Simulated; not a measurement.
# TaSiAs: a trial structure relaxed, part 3 of 4

Aim: relax TaSiAs from this start, KZnP type (P6_3/mmc, No. 194), and see where it ends.

DFT PBEsol, scalar-relativistic, plane waves, PAW. The steps go on from the part before.

## 4. A loose first relaxation

Contents of input.yaml:

```yaml
crystal:
  lattice:
    - [4.4604539637, 0.0, 0.0]
    - [-2.2302269819, 3.862866445, 0.0]
    - [0.0, 0.0, 5.4581344856]
  atoms:
    - { symbol: Ta, position: [0.0, 0.0, 0.0] }
    - { symbol: Ta, position: [0.0, 0.0, 0.5] }
    - { symbol: Si, position: [0.3333333333, 0.6666666667, 0.75] }
    - { symbol: Si, position: [0.6666666667, 0.3333333333, 0.25] }
    - { symbol: As, position: [0.3333333333, 0.6666666667, 0.25] }
    - { symbol: As, position: [0.6666666667, 0.3333333333, 0.75] }
basis:
  ecutwfc: 420
kpoints:
  mp_grid: { grid: [6, 6, 4] }
hamiltonian:
  xc: pbesol
scf:
  occupations: { method: gaussian, width: 0.1 }
  lower_state_search: "off"
output:
  forces: true
  stress: true
  eigenvalues: true
relax:
  adjacent_minimum: "off"
  f_tol: 0.04
  max_steps: 70
  cell: { stress_tol: 0.4 }
```

Started as:

```bash
$ dft run input.yaml --threads 1 --pin off --max-ram 2560MiB --backend cpu --events-out ev --progress --plain --runs-dir out
```

The log of the run:

```text
Warning: RAYON_NUM_THREADS=1 ignored (pool sized by the plan → 1); use --threads N
Engine: dft, aarch64-unknown-linux-gnu
Pseudopotentials: kind: paw
Pseudopotential: Ta, paw, valence charge 13, recommended cutoff 420 eV (normal), Ta.paw
Pseudopotential: Si, paw, valence charge 4, recommended cutoff 420 eV (normal), Si.paw
Pseudopotential: As, paw, valence charge 15, recommended cutoff 420 eV (normal), As.paw
Functional definition: PBEsol
  exchange = pbesol_x
  correlation = pbesol_c
Crystal: 6 atoms, lattice volume = 94.044 Å³
Basis set: ecut = 420 eV, 1873 PW (Γ), exchange–correlation on 60×60×80 points (8 copies of the dense FFT grid, shifted against one another)
Bands: 39, of which v1, the nominal top of the filled ones, is band 32 counted from 1 (31 counted from 0)
Symmetry: 24 space group operations
Space group: P63/mmc (ITA 194), of the structure as read, at distance tolerance 4.5e-5 Å
k-points: 21 of 144
Non-local potential: Ta, projectors of the file, l = 0: 3, l = 1: 2, l = 2: 2, l = 3: 1
Non-local potential: Si, projectors of the file, l = 0: 2, l = 1: 2, l = 2: 2
Non-local potential: As, projectors of the file, l = 0: 2, l = 1: 2, l = 2: 3, l = 3: 1
PAW form: soft (Blöchl's): semilocal exchange-correlation on the pseudo side does not see the compensation charge
PAW frozen core: Ta, regenerated for the run's functional, and the local potential with it (the file was generated under x = pbe(κ = 0.804, μ = 0.2195149727645171), c = pbe(β = 0.06672455060314922))
PAW frozen core: Si, regenerated for the run's functional, and the local potential with it (the file was generated under x = pbe(κ = 0.804, μ = 0.2195149727645171), c = pbe(β = 0.06672455060314922))
PAW frozen core: As, regenerated for the run's functional, and the local potential with it (the file was generated under x = pbe(κ = 0.804, μ = 0.2195149727645171), c = pbe(β = 0.06672455060314922))
PAW one-centre angular grid: Ta, 590 points (default); XC on 64 Gauss nodes
PAW one-centre angular grid: Si, 110 points (default); XC on 64 Gauss nodes
PAW one-centre angular grid: As, 590 points (default); XC on 64 Gauss nodes
Initial density: superposition of atomic densities (neutral atoms: chi_scale 0, normalization atom), corrected by the library's trained network
Initial wavefunctions: pseudopotential atomic-orbital guess
Functional: x = pbesol(κ = 0.804, μ = 0.12345679012345678), c = pbesol(β = 0.046)
SCF iter   1: F=—  HF=-30480.892454 eV  |F-HF|=—  |Δ(HF+E_count)|=         —  Δρ=7.06e-3  dr2=7.54e-2  ethr=1.77e-3  ⟨swp⟩=5.7  Hψ=3239  notcnv=0
preconditioner: auto → Kerker (q_TF=auto, 2.559 Å⁻¹)  [metal: Δε(μ)=0.031 eV  Ē_g=7.272 eV  σ=0.100 eV  W_gap=0.18  n_scr=22 (ndim 8)  ℏωp=20.3 eV  f_vac=0.000  D(μ)=3.89/eV (n_scr^D=22)]
SCF iter   2: F=—  HF=-30480.879785 eV  |F-HF|=—  |Δ(HF+E_count)|=   1.27e-2  Δρ=3.94e-3  dr2=2.25e-2  ethr=1.18e-4  ⟨swp⟩=1.0  Hψ=988  notcnv=0
SCF iter   3: F=—  HF=-30480.874488 eV  |F-HF|=—  |Δ(HF+E_count)|=   5.30e-3  Δρ=5.03e-4  dr2=2.84e-4  ethr=3.52e-5  ⟨swp⟩=2.0  Hψ=1018  notcnv=0
SCF iter   4: F=—  HF=-30480.874418 eV  |F-HF|=—  |Δ(HF+E_count)|=   7.07e-5  Δρ=1.69e-4  dr2=1.85e-5  ethr=4.44e-7  ⟨swp⟩=2.0  Hψ=1425  notcnv=0
SCF iter   5: F=—  HF=-30480.874398 eV  |F-HF|=—  |Δ(HF+E_count)|=   1.95e-5  Δρ=4.53e-5  dr2=1.07e-6  ethr=2.90e-8  ⟨swp⟩=2.0  Hψ=1424  notcnv=0
SCF iter   6: F=-30480.874398 eV  HF=-30480.874398 eV  |F-HF|=1.92e-8  |Δ(HF+E_count)|=   2.42e-7  Δρ=8.95e-6  dr2=5.17e-8  ethr=1.56e-10  ⟨swp⟩=8.4  Hψ=3577  notcnv=0
SCF 1 converged in 6 iterations: F = -30480.874398 eV  dr2 = 5.17e-8
relax step   1: F+E_penalty+E_count = -30480.87439781 eV  Δ(F+E_penalty+E_count) = +0.000e0 eV  max|allowed force component| = 2.159e-16 eV/Å  Δτ_max = 0.0000 Å  P = +1.453 GPa  Ω = 94.044 Å³  (6 SCF iters, dr2 threshold 1.00e-7 eV, accepted)
Crystal: 6 atoms, lattice volume = 94.968 Å³
Basis set: ecut = 420 eV, 1871 PW (Γ), exchange–correlation on 60×60×80 points (8 copies of the dense FFT grid, shifted against one another)
Initial density: handed on by an earlier stage of this run
Initial wavefunctions: those handed on with the density
iter 1 solved again at ethr=1.72e-4 eV; its pass at ethr=3.10e-3 eV (dr2=1.10e-1 eV) is discarded
SCF iter   1: F=—  HF=-30480.980038 eV  |F-HF|=—  |Δ(HF+E_count)|=         —  Δρ=8.30e-3  dr2=1.12e-1  ethr=1.72e-4  ⟨swp⟩=1.0  Hψ=4762  notcnv=0
preconditioner: auto → Kerker (q_TF=auto, 2.555 Å⁻¹)  [metal: Δε(μ)=0.024 eV  Ē_g=7.300 eV  σ=0.100 eV  W_gap=0.13  n_scr=22 (ndim 8)  ℏωp=20.2 eV  f_vac=0.000  D(μ)=4.64/eV (n_scr^D=40)]
SCF iter   2: F=—  HF=-30480.958528 eV  |F-HF|=—  |Δ(HF+E_count)|=   2.15e-2  Δρ=4.56e-3  dr2=3.44e-2  ethr=1.72e-4  ⟨swp⟩=1.1  Hψ=823  notcnv=0
SCF iter   3: F=—  HF=-30480.949244 eV  |F-HF|=—  |Δ(HF+E_count)|=   9.28e-3  Δρ=4.66e-4  dr2=1.32e-4  ethr=5.37e-5  ⟨swp⟩=2.0  Hψ=951  notcnv=0
SCF iter   4: F=—  HF=-30480.949257 eV  |F-HF|=—  |Δ(HF+E_count)|=   1.26e-5  Δρ=1.77e-4  dr2=2.37e-5  ethr=2.06e-7  ⟨swp⟩=2.1  Hψ=1532  notcnv=0  defer=1
SCF iter   5: F=—  HF=-30480.949226 eV  |F-HF|=—  |Δ(HF+E_count)|=   3.05e-5  Δρ=5.74e-5  dr2=2.86e-6  ethr=3.70e-8  ⟨swp⟩=2.0  Hψ=1431  notcnv=0  defer=1
SCF iter   6: F=-30480.949226 eV  HF=-30480.949226 eV  |F-HF|=7.36e-8  |Δ(HF+E_count)|=   6.95e-7  Δρ=1.22e-5  dr2=1.28e-7  ethr=9.37e-10  ⟨swp⟩=7.9  Hψ=4159  notcnv=0
SCF 2 converged in 6 iterations: F = -30480.949226 eV  dr2 = 1.28e-7
relax step   2: F+E_penalty+E_count = -30480.94922553 eV  Δ(F+E_penalty+E_count) = -7.483e-2 eV  max|allowed force component| = 1.858e-16 eV/Å  Δτ_max = 0.0000 Å  P = +0.898 GPa  Ω = 94.968 Å³  energy of the carried Pulay correction = -2.727e-4 eV  (6 SCF iters, dr2 threshold 6.00e-7 eV, accepted)
Crystal: 6 atoms, lattice volume = 95.616 Å³
Basis set: ecut = 420 eV, 1859 PW (Γ), exchange–correlation on 60×60×80 points (8 copies of the dense FFT grid, shifted against one another)
iter 1 solved again at ethr=4.92e-5 eV; its pass at ethr=3.10e-3 eV (dr2=3.15e-2 eV) is discarded
SCF iter   1: F=—  HF=-30480.992809 eV  |F-HF|=—  |Δ(HF+E_count)|=         —  Δρ=3.94e-3  dr2=3.16e-2  ethr=4.92e-5  ⟨swp⟩=1.0  Hψ=4203  notcnv=0
preconditioner: auto → Kerker (q_TF=auto, 2.552 Å⁻¹)  [metal: Δε(μ)=0.048 eV  Ē_g=7.273 eV  σ=0.100 eV  W_gap=0.27  n_scr=22 (ndim 8)  ℏωp=20.1 eV  f_vac=0.000  D(μ)=3.87/eV (n_scr^D=22)]
SCF iter   2: F=—  HF=-30480.987507 eV  |F-HF|=—  |Δ(HF+E_count)|=   5.30e-3  Δρ=2.18e-3  dr2=9.47e-3  ethr=4.92e-5  ⟨swp⟩=1.1  Hψ=821  notcnv=0
SCF iter   3: F=—  HF=-30480.985214 eV  |F-HF|=—  |Δ(HF+E_count)|=   2.29e-3  Δρ=2.92e-4  dr2=8.75e-5  ethr=1.48e-5  ⟨swp⟩=2.4  Hψ=1168  notcnv=0
SCF iter   4: F=—  HF=-30480.985102 eV  |F-HF|=—  |Δ(HF+E_count)|=   1.12e-4  Δρ=1.83e-4  dr2=2.33e-5  ethr=1.37e-7  ⟨swp⟩=2.0  Hψ=1452  notcnv=0
SCF iter   5: F=—  HF=-30480.985097 eV  |F-HF|=—  |Δ(HF+E_count)|=   4.76e-6  Δρ=3.16e-5  dr2=1.05e-6  ethr=3.64e-8  ⟨swp⟩=2.2  Hψ=1445  notcnv=0
SCF iter   6: F=-30480.985097 eV  HF=-30480.985097 eV  |F-HF|=2.60e-8  |Δ(HF+E_count)|=   4.66e-7  Δρ=6.66e-6  dr2=4.15e-8  ethr=9.37e-10  ⟨swp⟩=5.8  Hψ=3492  notcnv=0
the search or the solves at the SCF's close seem to have found levels that the self-consistency loop had missed (the run counts 1). By its estimate they hold under 1e-12 electrons; where the run keeps them, the occupations were computed again with them
SCF 3 converged in 6 iterations: F = -30480.985097 eV  dr2 = 4.15e-8
relax step   3: F+E_penalty+E_count = -30480.98509694 eV  Δ(F+E_penalty+E_count) = -3.587e-2 eV  max|allowed force component| = 1.858e-16 eV/Å  Δτ_max = 0.0000 Å  P = -0.752 GPa  Ω = 95.616 Å³  energy of the carried Pulay correction = -4.401e-4 eV  (6 SCF iters, dr2 threshold 6.00e-7 eV, accepted)
Crystal: 6 atoms, lattice volume = 95.101 Å³
iter 1 solved again at ethr=3.13e-6 eV; its pass at ethr=3.10e-3 eV (dr2=2.01e-3 eV) is discarded
SCF iter   1: F=—  HF=-30480.987616 eV  |F-HF|=—  |Δ(HF+E_count)|=         —  Δρ=9.19e-4  dr2=2.25e-3  ethr=3.13e-6  ⟨swp⟩=2.2  Hψ=3774  notcnv=0
preconditioner: auto → Kerker (q_TF=auto, 2.554 Å⁻¹)  [metal: Δε(μ)=0.047 eV  Ē_g=7.285 eV  σ=0.100 eV  W_gap=0.26  n_scr=22 (ndim 8)  ℏωp=20.1 eV  f_vac=0.000  D(μ)=3.72/eV (n_scr^D=22)]
SCF iter   2: F=—  HF=-30480.987296 eV  |F-HF|=—  |Δ(HF+E_count)|=   3.20e-4  Δρ=4.91e-4  dr2=6.51e-4  ethr=3.13e-6  ⟨swp⟩=1.5  Hψ=845  notcnv=0
SCF iter   3: F=—  HF=-30480.987150 eV  |F-HF|=—  |Δ(HF+E_count)|=   1.46e-4  Δρ=7.45e-5  dr2=8.80e-6  ethr=1.02e-6  ⟨swp⟩=2.0  Hψ=972  notcnv=0
SCF iter   4: F=—  HF=-30480.987125 eV  |F-HF|=—  |Δ(HF+E_count)|=   2.47e-5  Δρ=3.82e-5  dr2=1.42e-6  ethr=1.38e-8  ⟨swp⟩=2.0  Hψ=1457  notcnv=0
iter 5 did not close the SCF: its close was put off for the readings that it lacked (scf_convergence_deferred on its scf_iter line)
SCF iter   5: F=-30480.987124 eV  HF=-30480.987124 eV  |F-HF|=9.40e-8  |Δ(HF+E_count)|=   6.12e-7  Δρ=1.04e-5  dr2=1.29e-7  ethr=2.21e-9  ⟨swp⟩=2.0  Hψ=1451  notcnv=0
SCF iter   6: F=-30480.987124 eV  HF=-30480.987124 eV  |F-HF|=2.18e-9  |Δ(HF+E_count)|=   3.85e-8  Δρ=1.81e-6  dr2=4.05e-9  ethr=2.02e-10  ⟨swp⟩=2.8  Hψ=3033  notcnv=0
SCF 4 converged in 6 iterations: F = -30480.987124 eV  dr2 = 4.05e-9
relax step   4: F+E_penalty+E_count = -30480.98712442 eV  Δ(F+E_penalty+E_count) = -2.027e-3 eV  max|allowed force component| = 7.440e-17 eV/Å  Δτ_max = 0.0000 Å  P = +0.102 GPa  Ω = 95.101 Å³  energy of the carried Pulay correction = -3.018e-4 eV  (6 SCF iters, dr2 threshold 6.00e-7 eV, accepted)
Basis set: ecut = 420 eV, 1859 PW (Γ), exchange–correlation on 64×64×72 points (8 copies of the dense FFT grid, shifted against one another)
Initial wavefunctions: pseudopotential atomic-orbital guess (no wavefunctions were taken with the density)
iter 1 solved again at ethr=8.35e-8 eV; its pass at ethr=3.10e-3 eV (dr2=5.35e-5 eV) is discarded
SCF iter   1: F=—  HF=-30480.987573 eV  |F-HF|=—  |Δ(HF+E_count)|=         —  Δρ=1.63e-4  dr2=6.60e-7  ethr=8.35e-8  ⟨swp⟩=3.0  Hψ=5245  notcnv=0
preconditioner: auto → Kerker (q_TF=auto, 2.554 Å⁻¹)  [metal: Δε(μ)=0.047 eV  Ē_g=7.291 eV  σ=0.100 eV  W_gap=0.26  n_scr=22 (ndim 8)  ℏωp=20.1 eV  f_vac=0.000  D(μ)=3.76/eV (n_scr^D=22)]
SCF iter   2: F=—  HF=-30480.987594 eV  |F-HF|=—  |Δ(HF+E_count)|=   2.11e-5  Δρ=8.28e-5  dr2=1.78e-7  ethr=1.03e-9  ⟨swp⟩=2.5  Hψ=1390  notcnv=0
SCF iter   3: F=—  HF=-30480.987595 eV  |F-HF|=—  |Δ(HF+E_count)|=   4.02e-7  Δρ=4.46e-6  dr2=1.18e-9  ethr=2.78e-10  ⟨swp⟩=1.0  Hψ=849  notcnv=0
iter 4 did not close the SCF: its close was put off for the readings that it lacked (scf_convergence_deferred on its scf_iter line)
SCF iter   4: F=-30480.987595 eV  HF=-30480.987595 eV  |F-HF|=6.55e-11  |Δ(HF+E_count)|=   1.58e-9  Δρ=7.52e-7  dr2=2.09e-10  ethr=1.84e-12  ⟨swp⟩=2.0  Hψ=1458  notcnv=0
iter 5 did not close the SCF: its close was put off for the readings that it lacked (scf_convergence_deferred on its scf_iter line)
SCF iter   5: F=-30480.987595 eV  HF=-30480.987595 eV  |F-HF|=1.46e-11  |Δ(HF+E_count)|=  1.46e-11  Δρ=1.24e-7  dr2=1.13e-11  ethr=1.00e-12  ⟨swp⟩=1.0  Hψ=819  notcnv=0
SCF iter   6: F=-30480.987595 eV  HF=-30480.987595 eV  |F-HF|=7.28e-12  |Δ(HF+E_count)|=    0.00e0  Δρ=3.77e-8  dr2=9.06e-13  ethr=1.00e-12  ⟨swp⟩=1.2  Hψ=1765  notcnv=0
SCF 5 converged in 6 iterations: F = -30480.987595 eV  dr2 = 9.06e-13
relax step   5: F+E_penalty+E_count = -30480.98759482 eV  Δ(F+E_penalty+E_count) = -4.704e-4 eV  max|allowed force component| = 1.357e-16 eV/Å  Δτ_max = 0.0000 Å  P = +0.107 GPa  Ω = 95.101 Å³  stress off target by 1.83e-1 GPa  SCF on the basis re-selected at this cell (its energy is not comparable with the rows above)  (6 SCF iters)
basis re-selected at this cell: Δ(F+E_penalty+E_count) = -4.704e-4 eV, ΔP = +0.005 GPa vs the last step (what re-selecting the basis moved, of the pressure what is left beyond the Pulay correction that the steps carried, after the strain that the cell walked since its last selection, with what the two solves' SCF thresholds leave and, on support functions, any second-order correction that the steps lacked; it is no measure of the basis error at this ecutwfc). The dense FFT grid was sized anew with the basis: this SCF ran on 32×32×36 points, the steps before it on 30×30×40, so part of this shift can come from that change (see relax.cell in the input reference). This SCF's stress stands 1.83e-1 GPa from its target on what of the cell is left free (relax.cell.stress_tol is 4.00e-1 GPa) and its largest allowed force component is 1.36e-16 eV/Å (relax.f_tol is 4.00e-2 eV/Å): within both
SCF converged after 6 iterations
Free energy (F): -30480.987595 eV
Harris-Foulkes:  -30480.987595 eV  (|F-HF|=7.28e-12)
Internal energy: -30480.968781 eV  (E = F + TS)
E sigma→0 (E₀):  -30480.978188 eV
Entropy (-TS):   -0.018814 eV (-3.136 meV/atom)
Fermi energy:    16.273654 eV
--- Per-component energies (eV) ---
  E_band       = -539.155321
  E_kinetic    = 1027.658804
  E_local      = -4433.954782  (includes V_loc(G=0)·N_el)
  E_nonlocal   = -1248.762845
  E_hartree    = 2278.403207
  E_xc         = -706.383437
  E_vxc        = -667.164207  (∫ρ·V_xc dr)
  E_paw        = -21128.891963  (= ΣΔE_a)
  E_vpaw       = 226.260992  (= ΣTr[D̂ρ^β])
  E_aug_tail   = 0.000317  (compensation charges beyond the density's cutoff)
  E_ewald      = -6271.461353
  E_core_change = 2.423272  (= ΣΔE_core)
  E_smearing   = -0.018814  (= −TS)
  E_closure    = -0.000000  (closes the sum)
  Σ components = -30480.987595   (vs F -30480.987595, Δ=0.00e0)
--- Forces (eV/Å), atoms counted from 1 ---
  atom   1  Ta    -0.00000000    -0.00000000    -0.00000000
  atom   2  Ta    -0.00000000    -0.00000000     0.00000000
  atom   3  Si     0.00000000    -0.00000000    -0.00000000
  atom   4  Si    -0.00000000     0.00000000     0.00000000
  atom   5  As     0.00000000    -0.00000000    -0.00000000
  atom   6  As    -0.00000000     0.00000000     0.00000000
  max |Σ_I F_I| component: 7.40e-17 eV/Å
--- Stress (GPa, compression-positive) ---
        0.069480       0.000000       0.000000
       -0.000000       0.069480       0.000000
        0.000000       0.000000       0.182895
  P = ⅓ Tr σ = 0.1073 GPa (1.073 kbar)
--- Band table (eV; the first three rows and the last of 21) ---
  k-point 0: bands = ["-52.1443", "-52.0254", "-20.2937", "-20.2916", "-20.2916", "-20.2892", "-20.2869", "-20.2869", "-20.2856", "-20.2856", "-20.2848", "-20.2848", "-19.3660", "-18.7339", "-18.7339", "-18.5518", "-18.5518", "-17.8929", "1.1828", "4.5960", "8.0662", "9.3984", "9.6293", "9.6293", "12.1400", "12.2609", "12.2609", "13.1566", "13.3280", "13.3280", "13.6809", "14.9242", "14.9242", "15.1113", "15.1113", "19.6117", "19.6117", "19.9738", "19.9738"]
  k-point 1: bands = ["-52.1270", "-52.0429", "-20.2926", "-20.2916", "-20.2916", "-20.2896", "-20.2887", "-20.2887", "-20.2847", "-20.2847", "-20.2838", "-20.2838", "-19.1671", "-18.7077", "-18.7077", "-18.5790", "-18.5790", "-18.1272", "1.5009", "3.7134", "8.5541", "9.9289", "9.9289", "10.6455", "11.1335", "12.1863", "12.1863", "12.5928", "12.5928", "13.0684", "14.2841", "14.2841", "16.1162", "16.8560", "16.8560", "18.0110", "19.5808", "19.5808", "19.7350"]
  k-point 2: bands = ["-52.0851", "-52.0851", "-20.2908", "-20.2908", "-20.2908", "-20.2908", "-20.2908", "-20.2908", "-20.2836", "-20.2836", "-20.2836", "-20.2836", "-18.6646", "-18.6646", "-18.6439", "-18.6439", "-18.6439", "-18.6439", "2.4062", "2.4062", "9.5714", "9.5714", "10.8105", "10.8105", "10.8105", "10.8105", "13.1859", "13.1859", "13.4254", "13.4254", "13.4254", "13.4254", "16.9296", "16.9296", "18.7456", "18.7456", "18.7456", "18.7456", "19.1873"]
  k-point 20: bands = ["-52.0850", "-52.0850", "-20.2899", "-20.2899", "-20.2881", "-20.2881", "-20.2873", "-20.2873", "-20.2863", "-20.2863", "-20.2839", "-20.2839", "-18.6615", "-18.6615", "-18.6557", "-18.6557", "-18.6540", "-18.6540", "3.6119", "3.6119", "6.2473", "6.2473", "9.2342", "9.2342", "12.7120", "12.7120", "13.6453", "13.6453", "15.8232", "15.8232", "15.9960", "15.9960", "16.3652", "16.3652", "17.6192", "17.6192", "18.4392", "18.4392", "18.5855"]
--- Relaxed structure (4 steps of the walk, 4 accepted, 1 SCFs on fresh bases) ---
  F+E_penalty+E_count = -30480.98759482 eV   max|allowed force component| = 1.357e-16 eV/Å   (the final SCF, on the basis selected at the relaxed cell)
  cell:  # Å, volume = 95.1008 Å³
    - [4.540031956282716, 2.938262594945335e-11, 0.0]
    - [-2.270015978166804, 3.9317830081193024, 0.0]
    - [0.0, 0.0, 5.327652978036554]
  atoms:
    - { symbol: Ta, position: [4.610665633421444e-35, -6.37068487757466e-35, 0.0] }
    - { symbol: Ta, position: [1.4908161599874872e-34, -3.046849289369768e-35, 0.5000000000000001] }
    - { symbol: Si, position: [0.33333333333333337, 0.6666666666666667, 0.7500000000000002] }
    - { symbol: Si, position: [0.6666666666666667, 0.3333333333333333, 0.25000000000000006] }
    - { symbol: As, position: [0.33333333333333337, 0.6666666666666667, 0.25000000000000006] }
    - { symbol: As, position: [0.6666666666666667, 0.3333333333333333, 0.7500000000000002] }
```

It took 28 s on 1 thread of Arm Neoverse V2, shared host; peak memory 0.4 GiB.

Step by step:

| step | E - E(step 1) (eV/cell) | largest force component (eV/Å) | pressure (GPa) | volume (Å³) |
| --- | --- | --- | --- | --- |
| 1 | 0.0000 | 0.0000 | 1.45 | 94.04 |
| 2 | -0.0748 | 0.0000 | 0.90 | 94.97 |
| 3 | -0.1107 | 0.0000 | -0.75 | 95.62 |
| 4 | -0.1127 | 0.0000 | 0.10 | 95.10 |
| 5 | -0.1132 | 0.0000 | 0.11 | 95.10 |

Step 1 is the start. Step 5 repeats the geometry before it on a plane-wave basis chosen anew for that cell, so its energy need not be comparable with the rows above.

|  | before | after | change |
| --- | --- | --- | --- |
| a (Å) | 4.460 | 4.540 | +1.8 % |
| b (Å) | 4.460 | 4.540 | +1.8 % |
| c (Å) | 5.458 | 5.328 | -2.4 % |
| volume (Å³/atom) | 15.67 | 15.85 | +1.1 % |
| shortest distance (Å) | 2.575 | 2.621 | +1.8 % |
| space group (0.01 Å) | P6_3/mmc | P6_3/mmc | same |

Forces and stress were held to the start's 24 operations: a distortion of lower symmetry was not tested.

(Continued in part 4 of 4.)
